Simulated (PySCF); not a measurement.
**C₅H₇PSi: runs on many settings**

Aim: see how C₅H₇PSi (`[SiH3]c1ccpcc1`) answers to the choice of functional, basis, grid and SCF options.

The runs use PySCF 2.14.0, with density-fitted response routines of our own; the level of theory stands in each step. All values are computed, except where a source is named. Atoms count from 0, in the outputs and in this text.

### 1 The starting structure

14 atoms, charge 0, multiplicity 1; geometry from: GFN2-xTB.

Bonds of the start (Å): Si0–C1 1.89, C1–C2 1.39, C2–C3 1.38, C3–P4 1.73, P4–C5 1.74, C5–C6 1.38, C6–C1 1.39, Si0–H7 1.47, Si0–H8 1.46, Si0–H9 1.47, C2–H10 1.08, C3–H11 1.08, C5–H12 1.08, C6–H13 1.08.

### 2 Shielding tensors: PBE0/pcSseg-1

What the job is given:

```
{"job": {"kind": "nmr", "xc": "PBE0", "basis": "pcSseg-1"}, "charge": 0, "multiplicity": 1}
Si     2.230690    -0.174405     0.136315
C      0.353938    -0.016251     0.019701
C     -0.251766     1.236783    -0.040061
C     -1.609762     1.450540    -0.125463
P     -2.821422     0.210742    -0.173230
C     -1.800700    -1.190069    -0.088050
C     -0.426654    -1.171178    -0.006977
H      2.731605    -0.860146    -1.058201
H      2.808344     1.166857     0.230147
H      2.570092    -0.958717     1.326723
H      0.394223     2.106839    -0.017421
H     -1.966617     2.473250    -0.165929
H     -2.301980    -2.151071    -0.100250
H      0.089332    -2.123646     0.040530
```

Method: GIAO PBE0/pcSseg-1 NMR shielding, non-relativistic, gas phase.

Started as:

```sh
> OMP_NUM_THREADS=1 python probes_run.py task.json out
```

The driver reads the jobs from task.json and runs them one after another.

The log of the run:

```text
coarse grid: 13024 points
cycle   1  E = -824.9571613734  dE =  9.427e-01  |g| = 3.329e-01  |ddm| = 3.797e+00
cycle   2  E = -824.9342869647  dE =  2.287e-02  |g| = 4.334e-01  |ddm| = 7.851e-01
cycle   3  E = -824.9855803666  dE = -5.129e-02  |g| = 7.231e-02  |ddm| = 5.803e-01
cycle   4  E = -824.9870078994  dE = -1.428e-03  |g| = 3.743e-02  |ddm| = 1.548e-01
cycle   5  E = -824.9874125518  dE = -4.047e-04  |g| = 1.025e-02  |ddm| = 4.968e-02
cycle   6  E = -824.9874390433  dE = -2.649e-05  |g| = 2.419e-03  |ddm| = 1.345e-02
cycle   7  E = -824.9874403458  dE = -1.302e-06  |g| = 2.451e-04  |ddm| = 2.863e-03
final grid: 117496 points
cycle   8  E = -825.0292772014  dE = -1.874e-05  |g| = 7.648e-03  |ddm| = 3.220e-02
cycle   9  E = -825.0292504012  dE =  2.680e-05  |g| = 1.206e-02  |ddm| = 2.150e-02
cycle  10  E = -825.0292933290  dE = -4.293e-05  |g| = 1.248e-03  |ddm| = 1.566e-02
cycle  11  E = -825.0292937899  dE = -4.609e-07  |g| = 4.096e-04  |ddm| = 1.926e-03
cycle  12  E = -825.0292938333  dE = -4.340e-08  |g| = 7.761e-05  |ddm| = 4.860e-04
cycle  13  E = -825.0292938348  dE = -1.510e-09  |g| = 2.074e-05  |ddm| = 1.150e-04
cycle  14  E = -825.0292938349  dE = -1.089e-10  |g| = 4.412e-06  |ddm| = 3.781e-05
converged SCF energy = -825.0292938349

GIAO shielding tensors (ppm)
atom      isotropic    diamagn.    paramagn.     s11        s22        s33       span
  0 Si     413.913     881.394    -467.480    362.502    414.865    464.373    101.872
  1 C       50.536     261.156    -210.620    -42.344      1.152    192.799    235.142
  2 C       41.946     252.089    -210.143    -77.635     31.477    171.995    249.630
  3 C       22.098     262.162    -240.064   -148.616     32.165    182.747    331.362
  4 P       78.831     966.640    -887.809   -229.649    -71.231    537.373    767.023
  5 C       23.369     261.987    -238.618   -145.904     32.801    183.211    329.115
  6 C       42.142     253.449    -211.308    -77.563     27.505    176.482    254.046
  7 H       26.983      29.130      -2.147     23.572     25.456     31.919      8.347
  8 H       27.293      29.445      -2.152     23.365     26.488     32.027      8.662
  9 H       27.005      29.195      -2.190     23.419     25.691     31.903      8.484
 10 H       23.318      32.483      -9.165     18.552     22.757     28.644     10.091
 11 H       22.459      29.893      -7.434     19.497     20.681     27.199      7.701
 12 H       22.441      29.923      -7.483     19.623     20.542     27.158      7.535
 13 H       23.338      32.509      -9.171     18.436     22.633     28.945     10.509
```

It took 39 s on 1 thread of Arm Neoverse N1, shared host; peak memory 0.75 GiB.

The references, computed at this level on geometries of the same kind, shield at (ppm): ¹H TMS 31.72, ¹³C TMS 186.9, ²⁹Si TMS 349.2, ³¹P H3PO4 318.4. Their shielding less the atom's gives the shift. The references are single molecules in the gas phase, so shifts against H2O, NH3, PH3, H3PO4 or CFCl3 are not on the usual liquid scales and can be off by tens of ppm. Atoms listed in one row are averaged.

```
     atoms                                     environment  σ (ppm)  δ (ppm)  δ scaled to CDCl3
    C3, C5                                     aromatic CH     22.7    164.2              158.3
    C2, C6                                     aromatic CH     42.0    144.9              139.5
        C1                     substituted aromatic carbon     50.5    136.4              131.2
  H11, H12                      hydrogen on an aromatic CH    22.45     9.27               8.84
  H10, H13                      hydrogen on an aromatic CH    23.33     8.39               8.01
H7, H8, H9               hydrogen on a silicon bonded to C    27.09     4.62                  –
       Si0                        silicon bonded to C, 3 H    413.9    -64.8                  –
        P4  phosphorus bonded to 2 C, in a 6-membered ring     78.8    239.5                  –
```

The scaled column applies a straight-line fit of computed shieldings to shifts measured in CDCl3 (root-mean-square error 0.16 ppm for H, 1.9 ppm for C).

The run also stored atomic charges by several schemes (e):

```
 atoms  Mulliken    IAO  Hirshfeld  ESP fit
   Si0      0.56   0.60       0.31     0.31
    C1     -0.44  -0.27      -0.09     0.33
C2, C6     -0.01  -0.12      -0.04    -0.55
C3, C5     -0.39  -0.38      -0.11     0.19
    P4      0.48   0.38       0.10    -0.24
```

Mayer bond orders: Si0–C1 0.87, C1–C2 1.43, C2–C3 1.47, C3–P4 1.32, P4–C5 1.30, C5–C6 1.49, C6–C1 1.41.

Ring of atoms C1, C2, C3, P4, C5, C6: NICS(0) -6.7, NICS(1) -10.5, NICS(1)zz -26.5 ppm (means of both faces).

### 3 Excited states and response: PBE0/def2-SVPD

The job, as its differences from that of step 2:

```diff
@@ -1,2 +1,2 @@
-{"job": {"kind": "nmr", "xc": "PBE0", "basis": "pcSseg-1"}, "charge": 0, "multiplicity": 1}
+{"job": {"kind": "uv", "xc": "PBE0", "basis": "def2-SVPD", "nstates": 6, "ntriplets": 2}, "charge": 0, "multiplicity": 1}
 Si     2.230690    -0.174405     0.136315
```

Method: TDDFT PBE0/def2-SVPD, vertical, gas phase, core orbitals frozen in the response.

The log of the run:

```text
coarse grid: 13024 points
cycle   1  E = -824.6214909496  dE =  8.881e-01  |g| = 3.195e-01  |ddm| = 8.516e+00
cycle   2  E = -824.5961680329  dE =  2.532e-02  |g| = 4.303e-01  |ddm| = 2.526e+00
cycle   3  E = -824.6491519189  dE = -5.298e-02  |g| = 6.862e-02  |ddm| = 1.112e+00
cycle   4  E = -824.6503641801  dE = -1.212e-03  |g| = 3.985e-02  |ddm| = 3.145e-01
cycle   5  E = -824.6508575884  dE = -4.934e-04  |g| = 9.558e-03  |ddm| = 1.266e-01
cycle   6  E = -824.6508819173  dE = -2.433e-05  |g| = 2.113e-03  |ddm| = 2.747e-02
cycle   7  E = -824.6508831234  dE = -1.206e-06  |g| = 2.642e-04  |ddm| = 7.481e-03
final grid: 117496 points
cycle   8  E = -824.7530568991  dE = -1.900e-05  |g| = 7.436e-03  |ddm| = 1.759e-01
cycle   9  E = -824.7530285604  dE =  2.834e-05  |g| = 1.197e-02  |ddm| = 3.893e-02
cycle  10  E = -824.7530728112  dE = -4.425e-05  |g| = 1.208e-03  |ddm| = 3.014e-02
cycle  11  E = -824.7530732671  dE = -4.559e-07  |g| = 3.615e-04  |ddm| = 4.088e-03
cycle  12  E = -824.7530733023  dE = -3.525e-08  |g| = 5.813e-05  |ddm| = 1.098e-03
cycle  13  E = -824.7530733033  dE = -9.595e-10  |g| = 2.184e-05  |ddm| = 2.934e-04
converged SCF energy = -824.7530733033

Static polarisability (au): isotropic 109.537, principal 71.472 107.654 149.485

Singlet excitations
state   eV       nm        f      main configurations
  1   4.8010    258.2   0.01731   H-1->L 0.99
  2   4.8162    257.4   0.00230   H-2->L 0.50, H->L+1 0.48
  3   5.0518    245.4   0.24805   H->L 0.90
  4   5.3740    230.7   0.00011   H-1->L+1 0.99
  5   5.9954    206.8   0.19667   H->L+1 0.45, H-2->L 0.45
  6   6.0002    206.6   0.00116   H-3->L 0.98

Triplet excitations (Tamm-Dancoff, eV): 3.1547 3.8791
```

Wall time 48 s (1 thread of Arm Neoverse N1, shared host); peak memory 0.85 GiB.

The orbitals next to the gap, with their largest atomic shares:

```
orbital     eV                      atoms
 HOMO−3  -9.33  C5 17 %, C3 17 %, P4 15 %
 HOMO−2  -7.95  C5 22 %, C3 21 %, C6 20 %
 HOMO−1  -7.80  P4 61 %, C3 11 %, C5 11 %
   HOMO  -7.22  P4 28 %, C1 19 %, C3 14 %
   LUMO  -1.74  P4 34 %, C1 17 %, C3 14 %
 LUMO+1  -0.95  C5 19 %, C6 18 %, C2 18 %
 LUMO+2   0.36   Si0 35 %, H8 8 %, C6 7 %
```

With each of the 6 states as a Gaussian band of 0.4 eV half-width at 1/e, the curve within the window shown has maxima at 246 nm (ε 11,000), 207 nm (ε 8,000) L/(mol cm). Beyond the last state computed it falls off for lack of states. The curve at chosen wavelengths:

nm, ε (L/mol/cm) and a bar:
```
      197       4483 ############
      201       6556 ##################
      205       7859 ######################
      209       7922 ######################
      213       6940 ####################
      217       5596 ################
      221       4643 #############
      224       4486 ############
      228       5116 ##############
      232       6500 ##################
      236       8186 #######################
      240       9656 ###########################
      244      10502 ##############################
      248      10534 ##############################
      252       9801 ############################
      256       8515 ########################
      260       6956 ####################
      264       5378 ###############
      268       3959 ###########
      271       3057 ########
      275       2092 #####
      279       1383 ###
      283        886 ##
      287        552 #
      291        336 
      295        200
```

Ground-state properties from the same run:

```
           property  computed
  dipole moment (D)      1.04
polarisability (Å³)     16.23
 HOMO–LUMO gap (eV)      5.48
      −ε(HOMO) (eV)      7.22
```

### 4 Ultraviolet spectrum: wB97X/cc-pVDZ

The job, as its differences from that of step 3:

```diff
@@ -1,2 +1,2 @@
-{"job": {"kind": "uv", "xc": "PBE0", "basis": "def2-SVPD", "nstates": 6, "ntriplets": 2}, "charge": 0, "multiplicity": 1}
+{"job": {"kind": "uv", "xc": "wB97X", "basis": "cc-pVDZ", "nstates": 12, "ntriplets": 2, "tda": false, "scf": {"guess": "sap", "level_shift": 0.3}}, "charge": 0, "multiplicity": 1}
 Si     2.230690    -0.174405     0.136315
```

Method: TDDFT wB97X/cc-pVDZ, vertical, gas phase, core orbitals frozen in the response.

The log of the run:

```text
final grid: 117496 points
cycle   1  E = -803.3020995138  dE =  1.572e+01  |g| = 6.873e+00  |ddm| = 4.847e+01
cycle   2  E = -775.4521667445  dE =  2.785e+01  |g| = 1.237e+01  |ddm| = 5.511e+01
cycle   3  E = -815.5690758104  dE = -4.012e+01  |g| = 5.494e+00  |ddm| = 2.611e+01
cycle   4  E = -821.3086825058  dE = -5.740e+00  |g| = 3.192e+00  |ddm| = 5.419e+00
cycle   5  E = -823.9697756325  dE = -2.661e+00  |g| = 1.515e+00  |ddm| = 3.689e+00
cycle   6  E = -824.8167417284  dE = -8.470e-01  |g| = 5.296e-01  |ddm| = 2.329e+00
cycle   7  E = -824.9673455396  dE = -1.506e-01  |g| = 1.527e-01  |ddm| = 1.160e+00
cycle   8  E = -825.0032893071  dE = -3.594e-02  |g| = 1.547e-01  |ddm| = 6.213e-01
cycle   9  E = -825.0642961327  dE = -6.101e-02  |g| = 2.390e-01  |ddm| = 6.909e-01
cycle  10  E = -825.1053165732  dE = -4.102e-02  |g| = 3.114e-01  |ddm| = 4.255e-01
cycle  11  E = -825.1530751415  dE = -4.776e-02  |g| = 3.713e-01  |ddm| = 4.364e-01
cycle  12  E = -825.1871980244  dE = -3.412e-02  |g| = 4.370e-01  |ddm| = 3.784e-01
cycle  13  E = -825.2227327238  dE = -3.553e-02  |g| = 4.843e-01  |ddm| = 3.687e-01
cycle  14  E = -825.2706035317  dE = -4.787e-02  |g| = 5.013e-01  |ddm| = 4.161e-01
cycle  15  E = -825.3003748826  dE = -2.977e-02  |g| = 5.339e-01  |ddm| = 3.560e-01
cycle  16  E = -825.3167375129  dE = -1.636e-02  |g| = 5.658e-01  |ddm| = 2.855e-01
cycle  17  E = -825.3404617415  dE = -2.372e-02  |g| = 5.375e-01  |ddm| = 1.970e-01
cycle  18  E = -825.3647575491  dE = -2.430e-02  |g| = 5.131e-01  |ddm| = 2.376e-01
cycle  19  E = -825.4496482544  dE = -8.489e-02  |g| = 2.860e-01  |ddm| = 7.967e-01
cycle  20  E = -825.4900010453  dE = -4.035e-02  |g| = 1.109e-01  |ddm| = 6.133e-01
cycle  21  E = -825.5006849191  dE = -1.068e-02  |g| = 4.118e-02  |ddm| = 3.319e-01
cycle  22  E = -825.5031680080  dE = -2.483e-03  |g| = 2.625e-02  |ddm| = 1.429e-01
cycle  23  E = -825.5039559358  dE = -7.879e-04  |g| = 1.276e-02  |ddm| = 8.743e-02
cycle  24  E = -825.5041693225  dE = -2.134e-04  |g| = 5.492e-03  |ddm| = 5.380e-02
cycle  25  E = -825.5042156943  dE = -4.637e-05  |g| = 2.828e-03  |ddm| = 2.251e-02
cycle  26  E = -825.5042279930  dE = -1.230e-05  |g| = 1.499e-03  |ddm| = 1.122e-02
cycle  27  E = -825.5042309564  dE = -2.963e-06  |g| = 7.400e-04  |ddm| = 5.099e-03
cycle  28  E = -825.5042316700  dE = -7.137e-07  |g| = 3.837e-04  |ddm| = 2.408e-03
cycle  29  E = -825.5042318631  dE = -1.930e-07  |g| = 2.023e-04  |ddm| = 1.203e-03
cycle  30  E = -825.5042319169  dE = -5.387e-08  |g| = 1.065e-04  |ddm| = 6.232e-04
cycle  31  E = -825.5042319311  dE = -1.412e-08  |g| = 5.693e-05  |ddm| = 3.250e-04
cycle  32  E = -825.5042319346  dE = -3.504e-09  |g| = 2.904e-05  |ddm| = 1.665e-04
cycle  33  E = -825.5042319353  dE = -7.237e-10  |g| = 1.417e-05  |ddm| = 7.531e-05
level shift removed, Fock matrix diagonalised once more
converged SCF energy = -825.5042319353

Static polarisability (au): isotropic 95.641, principal 54.051 99.525 133.347

Singlet excitations
state   eV       nm        f      main configurations
  1   4.9633    249.8   0.00268   H-1->L 0.52, H->L+1 0.45
  2   5.0675    244.7   0.02350   H-2->L 0.97
  3   5.1459    240.9   0.24275   H->L 0.90
  4   6.0547    204.8   0.00004   H-2->L+1 0.89, H-3->L 0.08
  5   6.2848    197.3   0.22053   H->L+1 0.48, H-1->L 0.43
  6   6.3026    196.7   0.00000   H-3->L 0.89, H-2->L+1 0.09
  7   6.9757    177.7   0.00128   H-4->L 0.91
  8   6.9796    177.6   0.56166   H-1->L+1 0.91
  9   7.2028    172.1   0.00062   H-3->L+1 0.96
 10   7.7962    159.0   0.00018   H-4->L+1 0.41, H->L+2 0.31, H->L+5 0.10
 11   7.8299    158.3   0.00005   H->L+2 0.49, H-4->L+1 0.44
 12   7.9386    156.2   0.00009   H->L+5 0.41, H->L+3 0.30, H-4->L+1 0.11

Triplet excitations (Tamm-Dancoff, eV): 3.2026 4.1747
```

Run time: 82 s. Hardware: 1 thread of Arm Neoverse N1, shared host; peak memory 0.76 GiB.

This run: HOMO -9.15 eV, LUMO 0.36 eV; lowest singlet 4.96 eV.

### 5 Shielding tensors: PBE0/pcSseg-0

The job, as its differences from that of step 4:

```diff
@@ -1,2 +1,2 @@
-{"job": {"kind": "uv", "xc": "wB97X", "basis": "cc-pVDZ", "nstates": 12, "ntriplets": 2, "tda": false, "scf": {"guess": "sap", "level_shift": 0.3}}, "charge": 0, "multiplicity": 1}
+{"job": {"kind": "nmr", "xc": "PBE0", "basis": "pcSseg-0", "pop": true}, "charge": 0, "multiplicity": 1}
 Si     2.230690    -0.174405     0.136315
```

Method: GIAO PBE0/pcSseg-0 NMR shielding, non-relativistic, gas phase.

The log of the run:

```text
coarse grid: 13024 points
cycle   1  E = -823.8430997072  dE =  8.755e-01  |g| = 2.383e-01  |ddm| = 4.421e+00
cycle   2  E = -823.8388655214  dE =  4.234e-03  |g| = 2.633e-01  |ddm| = 6.432e-01
cycle   3  E = -823.8578489457  dE = -1.898e-02  |g| = 6.460e-02  |ddm| = 5.347e-01
cycle   4  E = -823.8591904627  dE = -1.342e-03  |g| = 2.229e-02  |ddm| = 1.884e-01
cycle   5  E = -823.8593346577  dE = -1.442e-04  |g| = 8.346e-03  |ddm| = 4.373e-02
cycle   6  E = -823.8593533590  dE = -1.870e-05  |g| = 7.223e-04  |ddm| = 1.310e-02
cycle   7  E = -823.8593534932  dE = -1.341e-07  |g| = 2.323e-04  |ddm| = 2.542e-03
final grid: 117496 points
cycle   8  E = -823.9080183123  dE = -1.704e-05  |g| = 5.013e-03  |ddm| = 2.464e-02
cycle   9  E = -823.9080084204  dE =  9.892e-06  |g| = 7.423e-03  |ddm| = 1.914e-02
cycle  10  E = -823.9080254578  dE = -1.704e-05  |g| = 7.559e-04  |ddm| = 1.506e-02
cycle  11  E = -823.9080256432  dE = -1.855e-07  |g| = 2.260e-04  |ddm| = 1.631e-03
cycle  12  E = -823.9080256562  dE = -1.295e-08  |g| = 6.514e-05  |ddm| = 4.103e-04
cycle  13  E = -823.9080256573  dE = -1.149e-09  |g| = 1.508e-05  |ddm| = 1.060e-04
cycle  14  E = -823.9080256574  dE = -5.775e-11  |g| = 6.658e-06  |ddm| = 3.829e-05
converged SCF energy = -823.9080256574

GIAO shielding tensors (ppm)
atom      isotropic    diamagn.    paramagn.     s11        s22        s33       span
  0 Si     444.881     880.503    -435.622    371.650    437.146    525.847    154.197
  1 C       59.645     266.317    -206.672    -36.770     13.113    202.594    239.364
  2 C       48.430     258.327    -209.898    -71.699     34.859    182.129    253.828
  3 C       23.977     267.552    -243.575   -150.706     26.282    196.356    347.062
  4 P       76.608     964.638    -888.030   -295.099    -73.420    598.344    893.443
  5 C       25.078     267.357    -242.279   -148.312     26.647    196.898    345.210
  6 C       49.123     258.940    -209.816    -70.427     31.706    186.091    256.517
  7 H       28.393      28.776      -0.383     24.500     26.890     33.787      9.287
  8 H       28.691      29.255      -0.564     24.075     28.125     33.874      9.799
  9 H       28.406      28.839      -0.433     24.312     27.138     33.770      9.458
 10 H       25.070      31.881      -6.811     20.400     24.909     29.901      9.501
 11 H       23.922      30.976      -7.054     21.345     22.670     27.751      6.405
 12 H       23.903      30.974      -7.072     21.439     22.560     27.709      6.270
 13 H       25.122      31.833      -6.711     20.409     24.809     30.149      9.740
```

Run time: 15 s. Hardware: 1 thread of Arm Neoverse N1, shared host; peak memory 0.53 GiB.

Key values: δ C3 171.3, C2 147.0, C1 136.2, Si0 -99.2, H11 9.38, H10 8.20 ppm (means over like atoms).

[end of part 1 of 2]
